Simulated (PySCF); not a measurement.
# C₆CoN₆ (-2): ligand-field states

What do calculations give for the ligand-field states of C₆CoN₆ (-2)?

Programs: PySCF 2.14.0, with routines of our own; each step states its level. All values are computed. Atoms count from 0.

## 1. The system as given

13 atoms, charge -2, states of the metal's open shell are computed; geometry from: model geometry, bond lengths from ionic radii.

## 2. Ligand-field states: state-averaged CASSCF in water

Job settings and geometry (Å):

```
{"job": {"kind": "lf", "basis": {"metal": "x2c-TZVPall", "ligand": "x2c-SVPall"}, "nevpt": true, "solvent": "water"}, "charge": -2, "metal": "Co", "open_shell": "d5"}
Co     0.000000     0.000000     0.000000
C      1.364716    -0.787919     1.114286
N      2.188495    -1.263528     1.786900
C      0.000000     1.575838     1.114286
N      0.000000     2.527057     1.786900
C     -1.364716    -0.787919     1.114286
N     -2.188495    -1.263528     1.786900
C      1.364716     0.787919    -1.114286
N      2.188495     1.263528    -1.786900
C     -1.364716     0.787919    -1.114286
N     -2.188495     1.263528    -1.786900
C     -0.000000    -1.575838    -1.114286
N     -0.000000    -2.527057    -1.786900
```

Level: state-averaged CASSCF of the metal d shell, SC-NEVPT2 on the averaged canonical orbitals, state-interaction spin-orbit coupling.

On the command line:

```sh
$ OMP_NUM_THREADS=1 python lf_run.py task.json out
```

This one command runs all jobs of the session in turn.

The log of the run:

```text
basis functions 216, electrons 107, active (5e, 5o)
stage 1: DIIS on the effective Fock matrix, level shift 0.30
cycle   1  E = -1934.1963644758  dE = -1.934e+03  max|g| = 3.944e+00
cycle   2  E = -1941.9010362728  dE = -7.705e+00  max|g| = 1.788e+00
cycle   3  E = -1944.7177057912  dE = -2.817e+00  max|g| = 1.123e+00
cycle   4  E = -1944.4594870595  dE =  2.582e-01  max|g| = 3.205e-01
cycle   5  E = -1944.2008632936  dE =  2.586e-01  max|g| = 4.451e-01
cycle   6  E = -1944.3484132135  dE = -1.475e-01  max|g| = 2.868e-01
cycle   7  E = -1944.1586636228  dE =  1.897e-01  max|g| = 5.029e-01
cycle   8  E = -1944.3624669123  dE = -2.038e-01  max|g| = 2.882e-01
cycle   9  E = -1944.1750414072  dE =  1.874e-01  max|g| = 4.755e-01
cycle  10  E = -1944.3870993357  dE = -2.121e-01  max|g| = 2.607e-01
cycle  11  E = -1944.0172345091  dE =  3.699e-01  max|g| = 5.792e-01
cycle  12  E = -1944.3185832206  dE = -3.013e-01  max|g| = 3.301e-01
cycle  13  E = -1943.9641862662  dE =  3.544e-01  max|g| = 6.459e-01
cycle  14  E = -1944.2952053580  dE = -3.310e-01  max|g| = 4.697e-01
cycle  15  E = -1943.8047121992  dE =  4.905e-01  max|g| = 7.347e-01
stage 2: quasi-Newton rotations from the point of smallest gradient
cycle  17  E = -1944.5429417574  dE = -1.558e-01  max|g| = 3.096e-01
cycle  18  E = -1944.7569996402  dE = -2.141e-01  max|g| = 3.366e-01
cycle  20  E = -1945.0842854693  dE = -3.273e-01  max|g| = 3.460e-01
cycle  21  E = -1945.2809292661  dE = -1.966e-01  max|g| = 1.581e-01
cycle  23  E = -1945.3259355324  dE = -4.501e-02  max|g| = 9.017e-02
cycle  25  E = -1945.3343132845  dE = -8.378e-03  max|g| = 3.410e-02
cycle  26  E = -1945.3377858566  dE = -3.473e-03  max|g| = 8.185e-03
cycle  27  E = -1945.3379078847  dE = -1.220e-04  max|g| = 2.474e-03
cycle  28  E = -1945.3379272044  dE = -1.932e-05  max|g| = 1.301e-03
cycle  29  E = -1945.3379300924  dE = -2.888e-06  max|g| = 3.668e-04
cycle  30  E = -1945.3379303424  dE = -2.500e-07  max|g| = 2.137e-04
cycle  31  E = -1945.3379304263  dE = -8.394e-08  max|g| = 7.186e-05
cycle  32  E = -1945.3379304355  dE = -9.125e-09  max|g| = 2.117e-05
cycle  33  E = -1945.3379304364  dE = -9.848e-10  max|g| = 5.414e-06
converged average energy = -1945.3379304364

 mult deg   label        CASSCF/cm-1   NEVPT2/cm-1
   2   3   2T2g                0.0           0.0
   4   3   4T1g              270.9       52329.5
   4   3   4T2g             6801.9       57692.1
   2   3   2T1g            10550.0       62245.0
   2   1   2A2g            15461.6       66642.8
   2   3   2T2g            17370.3       68391.6
   2   3   2T2g            23930.9       70012.6
   2   2   2Eg             20531.0       71184.9
   2   3   2T1g            25013.4       75959.3
   2   1   2A1g            30475.7       83403.3
   6   1   6A1g             1613.2       84040.5
   2   2   2Eg             36807.5       99656.0
   4   1   4A1g            22896.7      101477.6
   4   2   4Eg             24967.2      101766.9
   2   1   2A1g            34469.5      107840.3
   4   1   4A2g            37000.7      108665.5
   4   3   4T2g            34085.8      112391.3
   4   2   4Eg             34638.6      112678.3
   2   3   2T2g            42253.7      118456.9
   2   2   2Eg             45649.0      119111.3
   2   3   2T1g            48441.1      122672.7
   2   3   2T2g            48146.6      122995.8
   2   3   2T1g            49582.3      123194.4
   2   1   2A2g            49594.2      123325.2
   2   1   2A1g            51781.3      123430.7
   2   2   2Eg             56485.8      124314.2
   4   3   4T1g            49480.5      124868.1
   2   2   2Eg             64918.3      126016.3
   2   3   2T1g            62348.2      134683.4
   2   3   2T2g            64657.7      135674.4
   2   3   2T1g            75922.8      143683.3
   2   3   2T2g            81668.9      146928.1
   4   3   4T1g            76482.3      157794.4
   4   3   4T2g            83070.1      161097.9
   2   3   2T1g            87202.1      163834.7
   2   3   2T2g            96042.9      169095.0
   2   1   2A2g            91426.5      171086.0
   2   3   2T2g           100048.7      171603.2
   2   3   2T2g           155310.1      173601.2
   2   2   2Eg             97688.4      173944.9
   2   3   2T1g           108508.5      177043.0
   2   1   2A1g           108468.1      178806.2
   2   2   2Eg            129497.1      190525.6

spin-orbit levels / cm-1
      0.00  x2  2T2g 1.00
    941.09  x2  2T2g 1.00
    941.10  x2  2T2g 1.00
  52819.73  x2  4T1g 1.00
  52819.78  x2  4T1g 1.00
  52847.63  x2  4T1g 1.00
  53019.86  x2  4T1g 1.00
  53019.89  x2  4T1g 1.00
  53136.17  x2  4T1g 1.00
  58237.88  x2  4T2g 1.00
  58255.26  x2  4T2g 1.00
  58255.31  x2  4T2g 1.00
  58378.50  x2  4T2g 1.00
  58378.53  x2  4T2g 1.00
  58454.83  x2  4T2g 1.00
  62745.57  x4  2T1g 1.00
  63110.98  x2  2T1g 1.00
  67277.94  x2  2A2g 0.99
  68867.56  x2  2T2g 0.99
  69116.20  x2  2T2g 0.99
  69116.22  x2  2T2g 0.99
  70462.52  x2  2T2g 0.99
  70462.58  x2  2T2g 0.99
  71021.45  x2  2T2g 0.99
  71832.10  x4  2Eg 1.00
  76568.55  x2  2T1g 1.00
  76568.60  x2  2T1g 1.00
  76663.93  x2  2T1g 1.00
```

Run time: 38 s. Hardware: 1 thread of Intel Xeon Platinum 8488C, shared host; peak memory 0.61 GiB.

Warnings kept with the result: an active orbital is not mainly the metal shell.

An active orbital is only 66 % metal, under the run's own bar for a metal shell, so levels, ζ, ground spin and magnetism of this run may not be those of the metal's shell and are not read here.

## 3. Ligand-field states: state-averaged CASSCF (polar angle and twist at [50, 60]°) in water

Job settings and geometry (Å):

```
{"job": {"kind": "lf", "basis": {"metal": "x2c-TZVPall", "ligand": "x2c-SVPall"}, "nevpt": true, "solvent": "water", "reuse": true}, "charge": -2, "metal": "Co", "open_shell": "d5"}
Co     0.000000     0.000000     0.000000
C      1.280389    -0.739233     1.240580
N      2.053266    -1.185454     1.989428
C      0.000000     1.478466     1.240580
N      0.000000     2.370908     1.989428
C     -1.280389    -0.739233     1.240580
N     -2.053266    -1.185454     1.989428
C      1.280389     0.739233    -1.240580
N      2.053266     1.185454    -1.989428
C     -1.280389     0.739233    -1.240580
N     -2.053266     1.185454    -1.989428
C     -0.000000    -1.478466    -1.240580
N     -0.000000    -2.370908    -1.989428
```

Method: state-averaged CASSCF of the metal d shell, SC-NEVPT2 on the averaged canonical orbitals, state-interaction spin-orbit coupling.

The log of the run:

```text
basis functions 216, electrons 107, active (5e, 5o)
start from the orbitals of the previous structure
stage 1: DIIS on the effective Fock matrix, level shift 0.30
cycle   1  E = -1936.3459756408  dE = -1.936e+03  max|g| = 3.618e+00
cycle   2  E = -1943.6555044682  dE = -7.310e+00  max|g| = 7.028e-01
cycle   3  E = -1945.0376201614  dE = -1.382e+00  max|g| = 2.689e-01
cycle   4  E = -1945.1115375202  dE = -7.392e-02  max|g| = 3.423e-01
cycle   5  E = -1945.0155102248  dE =  9.603e-02  max|g| = 3.481e-01
cycle   6  E = -1944.9639167880  dE =  5.159e-02  max|g| = 3.864e-01
cycle   7  E = -1944.8973267950  dE =  6.659e-02  max|g| = 4.220e-01
cycle   8  E = -1944.7584085838  dE =  1.389e-01  max|g| = 5.308e-01
cycle   9  E = -1944.6383544767  dE =  1.201e-01  max|g| = 6.053e-01
cycle  10  E = -1944.4491246122  dE =  1.892e-01  max|g| = 7.163e-01
cycle  11  E = -1944.2679167387  dE =  1.812e-01  max|g| = 9.848e-01
cycle  12  E = -1943.7833585022  dE =  4.846e-01  max|g| = 9.770e-01
cycle  13  E = -1943.7241119382  dE =  5.925e-02  max|g| = 9.763e-01
cycle  14  E = -1943.7714240142  dE = -4.731e-02  max|g| = 1.186e+00
cycle  15  E = -1944.6053804243  dE = -8.340e-01  max|g| = 7.931e-01
stage 2: quasi-Newton rotations from the point of smallest gradient
cycle  17  E = -1945.1377827727  dE = -1.002e-01  max|g| = 2.873e-01
cycle  18  E = -1945.2260327140  dE = -8.825e-02  max|g| = 3.564e-01
cycle  19  E = -1945.3159940360  dE = -8.996e-02  max|g| = 6.656e-02
cycle  20  E = -1945.3209415320  dE = -4.947e-03  max|g| = 3.464e-02
cycle  21  E = -1945.3237711817  dE = -2.830e-03  max|g| = 4.814e-03
cycle  22  E = -1945.3239562150  dE = -1.850e-04  max|g| = 1.780e-03
cycle  23  E = -1945.3239835288  dE = -2.731e-05  max|g| = 4.551e-04
cycle  24  E = -1945.3239847108  dE = -1.182e-06  max|g| = 1.425e-04
cycle  25  E = -1945.3239848569  dE = -1.461e-07  max|g| = 6.089e-05
cycle  26  E = -1945.3239848747  dE = -1.779e-08  max|g| = 1.584e-05
cycle  27  E = -1945.3239848772  dE = -2.529e-09  max|g| = 6.438e-06
converged average energy = -1945.3239848772

 mult deg   label        CASSCF/cm-1   NEVPT2/cm-1
   2   2   2Eg                 0.0           0.0
   2   1   2A1g             2271.2         886.5
   4   2   4Eg               352.8       53508.3
   4   1   4A2g              624.7       53579.8
   4   1   4A1g             6477.0       58626.9
   4   2   4Eg              7038.7       59026.5
   2   1   2A2g            10725.9       63270.2
   2   2   2Eg             10654.9       63318.5
   2   1   2A2g            15637.2       67837.5
   2   1   2A1g            16918.2       69182.4
   2   2   2Eg             17698.9       69737.3
   2   1   2A1g            22952.2       70337.4
   2   2   2Eg             20779.1       72288.0
   2   2   2Eg             24098.1       72511.6
   2   2   2Eg             25021.8       75612.5
   2   1   2A2g            25414.8       77390.5
   2   1   2A1g            30475.9       83927.2
   6   1   6A1g             1831.2       85872.9
   2   2   2Eg             37245.8      101061.2
   4   1   4A1g            23029.8      103017.0
   4   2   4Eg             24992.7      103332.7
   2   1   2A1g            34556.6      109617.8
   4   1   4A2g            36806.2      110094.8
   4   2   4Eg             33803.3      113940.2
   4   1   4A1g            34686.6      114339.8
   4   2   4Eg             34893.8      114428.4
   2   1   2A1g            42262.0      120010.9
   2   2   2Eg             42341.0      120155.9
   2   2   2Eg             45441.9      120669.7
   2   1   2A2g            48304.2      124064.2
   2   1   2A2g            48427.1      124153.5
   2   2   2Eg             47796.9      124209.1
   2   2   2Eg             48583.2      124400.0
   2   2   2Eg             49844.4      124838.6
   2   1   2A1g            51675.8      124864.3
   2   1   2A1g            49033.1      125042.0
   2   1   2A2g            50430.4      125468.9
   4   1   4A2g            48181.8      125521.7
   2   2   2Eg             56399.3      125823.3
   4   2   4Eg             50409.8      127152.8
   2   2   2Eg             65418.7      130846.6
   2   2   2Eg             62684.0      133796.1
   2   1   2A2g            60523.0      134881.0
   2   2   2Eg             64123.3      136305.6
   2   1   2A1g            65684.7      137933.0
   2   2   2Eg             74973.1      144416.3
   2   1   2A2g            77566.1      145860.8
   2   1   2A1g            79588.8      146567.3
   2   2   2Eg             82454.9      148969.2
   2   1   2A1g           160406.9      153911.9
   4   2   4Eg             76461.9      159493.3
   4   1   4A2g            78314.0      160443.6
   4   2   4Eg             83616.0      163066.0
   4   1   4A1g            83956.6      163253.4
   2   2   2Eg             87442.9      165511.9
   2   1   2A2g            88165.9      166336.0
   2   1   2A1g            95356.9      171399.5
   2   2   2Eg             96266.2      172528.5
   2   1   2A1g            99971.5      172811.7
   2   1   2A2g            92105.6      172876.7

spin-orbit levels / cm-1
      0.00  x2  2Eg 0.92 2A1g 0.08
    840.73  x2  2Eg 1.00
   1487.55  x2  2A1g 0.92 2Eg 0.08
  53830.70  x2  4Eg 0.99
  53878.69  x2  4Eg 0.78 4A2g 0.22
  53929.71  x2  4Eg 0.55 4A2g 0.45
  54074.78  x2  4Eg 0.85 4A2g 0.14
  54086.17  x2  4A2g 0.78 4Eg 0.22
  54192.94  x2  4Eg 0.60 4A2g 0.40
  59092.60  x2  4A1g 0.97
  59117.01  x2  4A1g 0.98
  59402.41  x2  4Eg 1.00
  59479.86  x2  4Eg 0.98
  59556.21  x2  4Eg 0.98
  59634.93  x2  4Eg 0.99
  63639.72  x2  2Eg 1.00
  63668.11  x2  2A2g 0.77 2Eg 0.22
  64024.75  x2  2Eg 0.77 2A2g 0.22
  68325.96  x2  2A2g 0.99
  69661.75  x2  2A1g 0.95 2Eg 0.05
  70158.92  x2  2Eg 0.92 2A1g 0.05
  70317.29  x2  2Eg 0.99
  70804.26  x2  2A1g 0.96
  72765.14  x2  2Eg 0.99
  72809.26  x2  2Eg 1.00
  72942.01  x2  2Eg 0.99
  73086.77  x2  2Eg 0.98
  75973.39  x2  2Eg 1.00
  76250.21  x2  2Eg 1.00
  77884.13  x2  2A2g 1.00
```

Wall time 29 s (1 thread of Intel Xeon Platinum 8488C, shared host); peak memory 0.66 GiB.

Warnings kept with the result: an active orbital is not mainly the metal shell.

An active orbital is only 65 % metal, under the run's own bar for a metal shell, so levels, ζ, ground spin and magnetism of this run may not be those of the metal's shell and are not read here.

## 4. Ligand-field states: state-averaged CASSCF (polar angle and twist at [59, 60]°) in water

Job settings and geometry (Å):

```
{"job": {"kind": "lf", "basis": {"metal": "x2c-TZVPall", "ligand": "x2c-SVPall"}, "nevpt": true, "solvent": "water", "reuse": true}, "charge": -2, "metal": "Co", "open_shell": "d5"}
Co     0.000000     0.000000     0.000000
C      1.432694    -0.827166     0.994023
N      2.297507    -1.326466     1.594043
C      0.000000     1.654333     0.994023
N      0.000000     2.652933     1.594043
C     -1.432694    -0.827166     0.994023
N     -2.297507    -1.326466     1.594043
C      1.432694     0.827166    -0.994023
N      2.297507     1.326466    -1.594043
C     -1.432694     0.827166    -0.994023
N     -2.297507     1.326466    -1.594043
C     -0.000000    -1.654333    -0.994023
N     -0.000000    -2.652933    -1.594043
```

Method: state-averaged CASSCF of the metal d shell, SC-NEVPT2 on the averaged canonical orbitals, state-interaction spin-orbit coupling.

The log of the run:

```text
basis functions 216, electrons 107, active (5e, 5o)
start from the orbitals of the previous structure
stage 1: DIIS on the effective Fock matrix, level shift 0.30
cycle   1  E = -1927.7523604963  dE = -1.928e+03  max|g| = 3.952e+00
cycle   2  E = -1942.8437017553  dE = -1.509e+01  max|g| = 8.560e-01
cycle   3  E = -1944.7575377840  dE = -1.914e+00  max|g| = 3.788e-01
cycle   4  E = -1945.0869611563  dE = -3.294e-01  max|g| = 3.714e-01
cycle   5  E = -1945.0265828895  dE =  6.038e-02  max|g| = 4.675e-01
cycle   6  E = -1945.1366239494  dE = -1.100e-01  max|g| = 3.674e-01
cycle   7  E = -1945.2656326579  dE = -1.290e-01  max|g| = 9.193e-02
cycle   8  E = -1945.2459437142  dE =  1.969e-02  max|g| = 2.457e-01
cycle   9  E = -1945.1964938042  dE =  4.945e-02  max|g| = 2.161e-01
cycle  10  E = -1945.1587092338  dE =  3.778e-02  max|g| = 1.271e-01
cycle  11  E = -1945.0330005725  dE =  1.257e-01  max|g| = 3.060e-01
cycle  12  E = -1945.0012391336  dE =  3.176e-02  max|g| = 3.382e-01
cycle  13  E = -1945.0198823235  dE = -1.864e-02  max|g| = 3.140e-01
cycle  14  E = -1944.9983321540  dE =  2.155e-02  max|g| = 2.739e-01
cycle  15  E = -1944.7727851134  dE =  2.255e-01  max|g| = 6.009e-01
stage 2: quasi-Newton rotations from the point of smallest gradient
cycle  17  E = -1945.2781458140  dE = -1.251e-02  max|g| = 1.987e-01
cycle  18  E = -1945.3130497566  dE = -3.490e-02  max|g| = 7.042e-02
cycle  19  E = -1945.3210849035  dE = -8.035e-03  max|g| = 6.313e-02
cycle  20  E = -1945.3269589158  dE = -5.874e-03  max|g| = 7.766e-03
cycle  21  E = -1945.3271481231  dE = -1.892e-04  max|g| = 4.172e-03
cycle  22  E = -1945.3272032085  dE = -5.509e-05  max|g| = 3.245e-03
cycle  23  E = -1945.3272241384  dE = -2.093e-05  max|g| = 1.187e-03
cycle  24  E = -1945.3272281430  dE = -4.005e-06  max|g| = 4.268e-04
cycle  25  E = -1945.3272290961  dE = -9.530e-07  max|g| = 1.761e-04
cycle  26  E = -1945.3272292314  dE = -1.353e-07  max|g| = 6.342e-05
cycle  27  E = -1945.3272292410  dE = -9.629e-09  max|g| = 1.610e-05
cycle  28  E = -1945.3272292421  dE = -1.068e-09  max|g| = 4.818e-06
converged average energy = -1945.3272292421

 mult deg   label        CASSCF/cm-1   NEVPT2/cm-1
   2   1   2A1g                0.0           0.0
   2   2   2Eg              2065.9        1292.8
   4   1   4A2g             1026.8       53717.7
   4   2   4Eg              1299.7       53833.7
   4   2   4Eg              7517.0       59008.3
   4   1   4A1g             7836.4       59467.7
   2   2   2Eg             11536.6       63473.5
   2   1   2A2g            11355.3       63697.5
   2   1   2A2g            16395.8       68101.2
   2   2   2Eg             17889.1       69692.8
   2   1   2A1g            18840.1       70077.6
   2   2   2Eg             24301.2       71024.8
   2   1   2A1g            25261.1       72219.2
   2   2   2Eg             21525.4       72605.0
   2   1   2A2g            25705.7       77109.3
   2   2   2Eg             25862.1       77303.4
   2   1   2A1g            31250.9       84065.6
   6   1   6A1g             2595.9       85970.1
   2   2   2Eg             38020.6      101164.5
   4   1   4A1g            23853.2      103151.8
   4   2   4Eg             25805.7      103493.6
   2   1   2A1g            35421.6      109842.6
   4   1   4A2g            37657.1      110276.3
   4   1   4A1g            34591.1      114026.1
   4   2   4Eg             34935.7      114232.7
   4   2   4Eg             35781.3      114604.5
   2   2   2Eg             43107.4      120189.8
   2   1   2A1g            43146.5      120352.2
   2   2   2Eg             46286.3      120828.8
   2   1   2A1g            48276.9      124165.4
   2   1   2A2g            48926.3      124223.7
   2   2   2Eg             49311.5      124417.6
   2   1   2A2g            50026.6      124834.1
   2   2   2Eg             50150.3      124913.7
   2   2   2Eg             49561.4      124930.2
   2   1   2A1g            52503.1      125039.4
   2   1   2A2g            51390.2      125439.0
   2   2   2Eg             57212.9      126004.0
   4   2   4Eg             49718.3      126234.2
   4   1   4A2g            51793.1      127649.8
   2   2   2Eg             65145.0      131343.8
   2   2   2Eg             66386.0      134087.5
   2   2   2Eg             62223.7      135409.8
   2   1   2A1g            64573.1      136773.0
   2   1   2A2g            64974.7      137724.3
   2   1   2A2g            74923.1      144234.2
   2   2   2Eg             77441.8      145502.0
   2   2   2Eg             81467.4      147574.0
   2   1   2A1g            83999.2      149691.8
   4   1   4A2g            76861.4      159379.2
   4   2   4Eg             78251.5      160144.6
   4   1   4A1g            84109.6      162924.1
   4   2   4Eg             84532.3      163332.4
   2   2   2Eg            159070.1      164614.0
   2   1   2A2g            88119.2      165770.3
   2   2   2Eg             88549.3      166055.6
   2   1   2A1g            98375.2      170615.6
   2   2   2Eg             96272.7      171970.8
   2   1   2A2g            92819.0      173007.9
   2   2   2Eg            100954.8      173923.8

spin-orbit levels / cm-1
      0.00  x2  2A1g 0.87 2Eg 0.13
   1405.98  x2  2Eg 0.87 2A1g 0.13
   1738.94  x2  2Eg 1.00
  53801.14  x2  4A2g 0.72 4Eg 0.28
  53810.72  x2  4A2g 0.69 4Eg 0.31
  53922.50  x2  4Eg 0.99
  54046.22  x2  4Eg 0.69 4A2g 0.31
  54061.73  x2  4Eg 0.96 4A2g 0.04
  54163.88  x2  4Eg 0.77 4A2g 0.23
  59155.24  x2  4Eg 0.99
  59181.25  x2  4Eg 0.97
  59192.75  x2  4Eg 0.94 4A1g 0.06
  59233.19  x2  4Eg 0.99
  59672.26  x2  4A1g 0.97
  59693.16  x2  4A1g 0.93 4Eg 0.07
  63569.58  x2  2Eg 1.00
  63603.53  x2  2Eg 0.66 2A2g 0.34
  64016.47  x2  2A2g 0.66 2Eg 0.34
  68295.16  x2  2A2g 0.99
  69798.51  x2  2Eg 0.92 2A1g 0.07
  69954.88  x2  2Eg 0.99
  70305.08  x2  2A1g 0.91 2Eg 0.07
  71043.46  x2  2Eg 0.99
  71348.52  x2  2Eg 0.93 2A1g 0.05
  72471.04  x2  2A1g 0.94 2Eg 0.05
  72778.70  x2  2Eg 1.00
  72842.18  x2  2Eg 1.00
  77303.28  x2  2A2g 0.97
  77462.78  x2  2Eg 1.00
  77555.35  x2  2Eg 0.97
```

Run time: 29 s. Hardware: 1 thread of Intel Xeon Platinum 8488C, shared host; peak memory 0.63 GiB.

Warnings kept with the result: an active orbital is not mainly the metal shell.

An active orbital is only 65 % metal, under the run's own bar for a metal shell, so levels, ζ, ground spin and magnetism of this run may not be those of the metal's shell and are not read here.

(Continued in part 2 of 3.)
